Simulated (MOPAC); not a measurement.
**C3H9NOSi (SMILES C/N=C\O[SiH2]C) at PM6-D3H4X**

Aim: the vertical electron affinity of C3H9NOSi at PM6-D3H4X, from 2 runs. 

The results are computed with MOPAC 23.2.5.

4 further runs of the same task are left out: 2 that didn't finish, 2 set aside as unsound or not needed.

### 1 Starting point

C3H9NOSi has 15 atoms, charge 0, and is taken as a singlet. SMILES: `C/N=C\O[SiH2]C`. Geometry: a rough force-field guess. This is one conformer, not always the lowest.

Bond lengths: C1–N2 1.497 Å, N2–C3 1.310 Å, C3–O4 1.274 Å, O4–Si5 1.711 Å, Si5–C6 1.864 Å, C1–H7 1.053 Å, C1–H8 1.092 Å, C1–H9 1.106 Å, C3–H10 1.078 Å, Si5–H11 1.472 Å, Si5–H12 1.472 Å, C6–H13 1.111 Å, C6–H14 1.088 Å, C6–H15 1.092 Å. Some angles: C1–N2–C3 116.5°, N2–C3–O4 122.2°, C3–O4–Si5 122.8°, O4–Si5–C6 113.4°, N2–C1–H7 111.4°, N2–C1–H8 106.0°, N2–C1–H9 108.0°, N2–C3–H10 118.6°, O4–C3–H10 119.0°, O4–Si5–H11 108.6°.

### 2 Energy and gradient at PM6-D3H4X

Input file mol.xyz:

```xyz
15
C3H9NOSi gradient
C      1.691400    -0.550800     2.268000
N      1.749800     0.653700     1.381300
C      1.038700     0.605800     0.282000
O      0.367200    -0.425500    -0.046500
Si    -0.608500    -0.488400    -1.450300
C     -2.127300     0.586800    -1.346400
H      2.027700    -1.413200     1.766000
H      0.652400    -0.634900     2.594700
H      2.270600    -0.328900     3.183400
H      1.093400     1.434600    -0.405300
H     -1.007500    -1.886400    -1.682900
H      0.259400    -0.013300    -2.540600
H     -2.833600     0.275300    -0.547700
H     -1.896300     1.632100    -1.153300
H     -2.699300     0.502300    -2.273100
```

Input file input.mop:

```
PM6-D3H4X 1SCF DISP GRADIENTS BONDS THREADS=1 AUX(PRECISION=6)
C3H9NOSi gradient

C   1.69140 1 -0.55080 1  2.26800 1
N   1.74980 1  0.65370 1  1.38130 1
C   1.03870 1  0.60580 1  0.28200 1
O   0.36720 1 -0.42550 1 -0.04650 1
Si -0.60850 1 -0.48840 1 -1.45030 1
C  -2.12730 1  0.58680 1 -1.34640 1
H   2.02770 1 -1.41320 1  1.76600 1
H   0.65240 1 -0.63490 1  2.59470 1
H   2.27060 1 -0.32890 1  3.18340 1
H   1.09340 1  1.43460 1 -0.40530 1
H  -1.00750 1 -1.88640 1 -1.68290 1
H   0.25940 1 -0.01330 1 -2.54060 1
H  -2.83360 1  0.27530 1 -0.54770 1
H  -1.89630 1  1.63210 1 -1.15330 1
H  -2.69930 1  0.50230 1 -2.27310 1
```

Started as:

```
$ obabel mol.xyz -omop -xk "PM6-D3H4X 1SCF DISP GRADIENTS BONDS THREADS=1 AUX(PRECISION=6)" -O input.mop
$ mopac input.mop
```

input.out:

```text
MOPAC v23.2.5
PM6-D3H4X CALCULATION RESULTS
[...]
           Empirical Formula: C3 H9 N O Si  =    15 atoms
      MOLECULAR POINT GROUP   :   C1
[...]
     SCF FIELD WAS ACHIEVED
[...]
                              SUM =        -41.05556 KCAL/MOL = FINAL HEAT OF FORMATION
          TOTAL ENERGY            =      -1034.30565 EV
          ELECTRONIC ENERGY       =      -3981.64785 EV
          CORE-CORE REPULSION     =       2947.34220 EV
          COSMO AREA              =        153.57 SQUARE ANGSTROMS
          COSMO VOLUME            =        144.24 CUBIC ANGSTROMS
          GRADIENT NORM           =        189.21786          =       48.85584 PER ATOM
          IONIZATION POTENTIAL    =         10.171549 EV
          HOMO LUMO ENERGIES (EV) =        -10.172  0.007
          NO. OF FILLED LEVELS    =         18
          MOLECULAR WEIGHT        =        103.1957         POINT GROUP:  C1
[...]
                             CARTESIAN COORDINATES
   1    C        1.691400000    -0.550800000     2.268000000
   2    N        1.749800000     0.653700000     1.381300000
   3    C        1.038700000     0.605800000     0.282000000
   4    O        0.367200000    -0.425500000    -0.046500000
   5   Si       -0.608500000    -0.488400000    -1.450300000
   6    C       -2.127300000     0.586800000    -1.346400000
   7    H        2.027700000    -1.413200000     1.766000000
   8    H        0.652400000    -0.634900000     2.594700000
   9    H        2.270600000    -0.328900000     3.183400000
  10    H        1.093400000     1.434600000    -0.405300000
  11    H       -1.007500000    -1.886400000    -1.682900000
  12    H        0.259400000    -0.013300000    -2.540600000
  13    H       -2.833600000     0.275300000    -0.547700000
[...]
              NET ATOMIC CHARGES AND DIPOLE CONTRIBUTIONS
  ATOM NO.   TYPE          CHARGE      No. of ELECS.   s-Pop       p-Pop       d-Pop
    1          C          -0.308440        4.3084     1.08267     3.22577
    2          N          -0.370353        5.3704     1.73903     3.63132
    3          C           0.263916        3.7361     1.10072     2.63536
    4          O          -0.501113        6.5011     1.67152     4.82960
    5         Si           0.455484        3.5445     1.14393     1.57809     0.82250
    6          C          -0.760524        4.7605     1.08279     3.67773
    7          H           0.148579        0.8514     0.85142
    8          H           0.146268        0.8537     0.85373
    9          H           0.159701        0.8403     0.84030
   10          H           0.150551        0.8494     0.84945
   11          H           0.023425        0.9766     0.97658
   12          H           0.009407        0.9906     0.99059
[...]
 DIPOLE           X         Y         Z       TOTAL
 POINT-CHG.    -1.365    -0.428    -2.397     2.792
 HYBRID        -1.113    -0.082     0.747     1.343
 SUM           -2.479    -0.509    -1.650     3.021
[...]
 * JOB ENDED NORMALLY *
[...]
```

It took 0.06 s on 1 thread of Arm Neoverse N1, shared host.

### 3 The doublet anion

mol.xyz, as its differences from that of step 2:

```diff
@@ -1,3 +1,3 @@
 15
-C3H9NOSi gradient
+
 C      1.691400    -0.550800     2.268000
```

Input file run.mop:

```
PM6-D3H4X 1SCF RHF GRADIENTS CHARGE=-1 BONDS DISP OPEN(1,1) DOUBLET THREADS=1 AUX(PRECISION=6)
mol.xyz

C   1.69140 1 -0.55080 1  2.26800 1
N   1.74980 1  0.65370 1  1.38130 1
C   1.03870 1  0.60580 1  0.28200 1
O   0.36720 1 -0.42550 1 -0.04650 1
Si -0.60850 1 -0.48840 1 -1.45030 1
C  -2.12730 1  0.58680 1 -1.34640 1
H   2.02770 1 -1.41320 1  1.76600 1
H   0.65240 1 -0.63490 1  2.59470 1
H   2.27060 1 -0.32890 1  3.18340 1
H   1.09340 1  1.43460 1 -0.40530 1
H  -1.00750 1 -1.88640 1 -1.68290 1
H   0.25940 1 -0.01330 1 -2.54060 1
H  -2.83360 1  0.27530 1 -0.54770 1
H  -1.89630 1  1.63210 1 -1.15330 1
H  -2.69930 1  0.50230 1 -2.27310 1
```

Started as:

```
$ obabel mol.xyz -omop -xk "PM6-D3H4X 1SCF RHF GRADIENTS CHARGE=-1 BONDS DISP OPEN(1,1) DOUBLET THREADS=1 AUX(PRECISION=6)" -O run.mop
$ mopac run.mop
```

run.out, shortened:

```text
MOPAC v23.2.5
PM6-D3H4X CALCULATION RESULTS
[...]
           Empirical Formula: C3 H9 N O Si  =    15 atoms
      MOLECULAR POINT GROUP   :   C1
[...]
     SCF FIELD WAS ACHIEVED
[...]
                              SUM =        -46.29279 KCAL/MOL = FINAL HEAT OF FORMATION
          TOTAL ENERGY            =      -1034.53276 EV
          ELECTRONIC ENERGY       =      -3981.87496 EV
          CORE-CORE REPULSION     =       2947.34220 EV
          COSMO AREA              =        153.57 SQUARE ANGSTROMS
          COSMO VOLUME            =        144.24 CUBIC ANGSTROMS
          GRADIENT NORM           =        136.51550          =       35.24815 PER ATOM
          IONIZATION POTENTIAL    =          0.489831 EV          STATE:   1 DOUBLET A
          HOMO (SOMO) LUMO (EV)   =       -5.805 (  2.466)  5.095
          NO. OF FILLED LEVELS    =         18
          AND NO. OF OPEN LEVELS  =          1
          MOLECULAR WEIGHT        =        103.1957         POINT GROUP:  C1
[...]
                             CARTESIAN COORDINATES
   1    C        1.691400000    -0.550800000     2.268000000
[...]
              NET ATOMIC CHARGES AND DIPOLE CONTRIBUTIONS
  ATOM NO.   TYPE          CHARGE      No. of ELECS.   s-Pop       p-Pop       d-Pop
    1          C          -0.279641        4.2796     1.07666     3.20298
    2          N          -0.523842        5.5238     1.74752     3.77633
    3          C           0.368323        3.6317     1.08933     2.54235
    4          O          -0.509306        6.5093     1.72217     4.78713
    5         Si          -0.487707        4.4877     1.22916     2.31883     0.93972
    6          C          -0.674640        4.6746     1.07095     3.60369
    7          H           0.133993        0.8660     0.86601
    8          H           0.131065        0.8689     0.86893
    9          H           0.121332        0.8787     0.87867
   10          H           0.118268        0.8817     0.88173
   11          H           0.076515        0.9235     0.92348
   12          H           0.051697        0.9483     0.94830
[...]
 DIPOLE           X         Y         Z       TOTAL
 POINT-CHG.     1.128     0.667     1.503     1.994
 HYBRID        -0.982     0.352     1.652     1.954
 SUM            0.146     1.019     3.155     3.319
[...]
 * JOB ENDED NORMALLY *
[...]
```

Run time: 0.14 s. Hardware: 1 thread of Arm Neoverse N1, shared host.

### 4 Summary of results

Level: PM6-D3H4X.

```
                                                   quantity           value
                             singlet C3H9NOSi: total energy    -38.01003 Eh
                            singlet C3H9NOSi: dipole moment          3.02 D
                              singlet C3H9NOSi: HOMO energy       -10.17 eV
                              singlet C3H9NOSi: LUMO energy         0.01 eV
                            singlet C3H9NOSi: HOMO–LUMO gap        10.18 eV
                        singlet C3H9NOSi: dispersion energy    -5.93 kJ/mol
singlet C3H9NOSi: heat of formation at this unrelaxed shape  -41.1 kcal/mol
                 singlet C3H9NOSi: largest force on an atom      5.652 eV/Å
                                doublet anion: total energy    -38.01838 Eh
                           doublet anion: dispersion energy    -5.93 kJ/mol
   doublet anion: heat of formation at this unrelaxed shape  -46.3 kcal/mol
                    doublet anion: largest force on an atom      3.542 eV/Å
          vertical electron affinity (to the doublet anion)        0.227 eV
```

**Reading.** At fixed nuclei the extra electron is bound by 0.23 eV (21.9 kJ/mol). The largest force (singlet C3H9NOSi) is 5.65 eV/Å: the shape isn't a stationary point for this species at this level. A minimal valence basis can't be trusted even for the sign of an electron affinity.
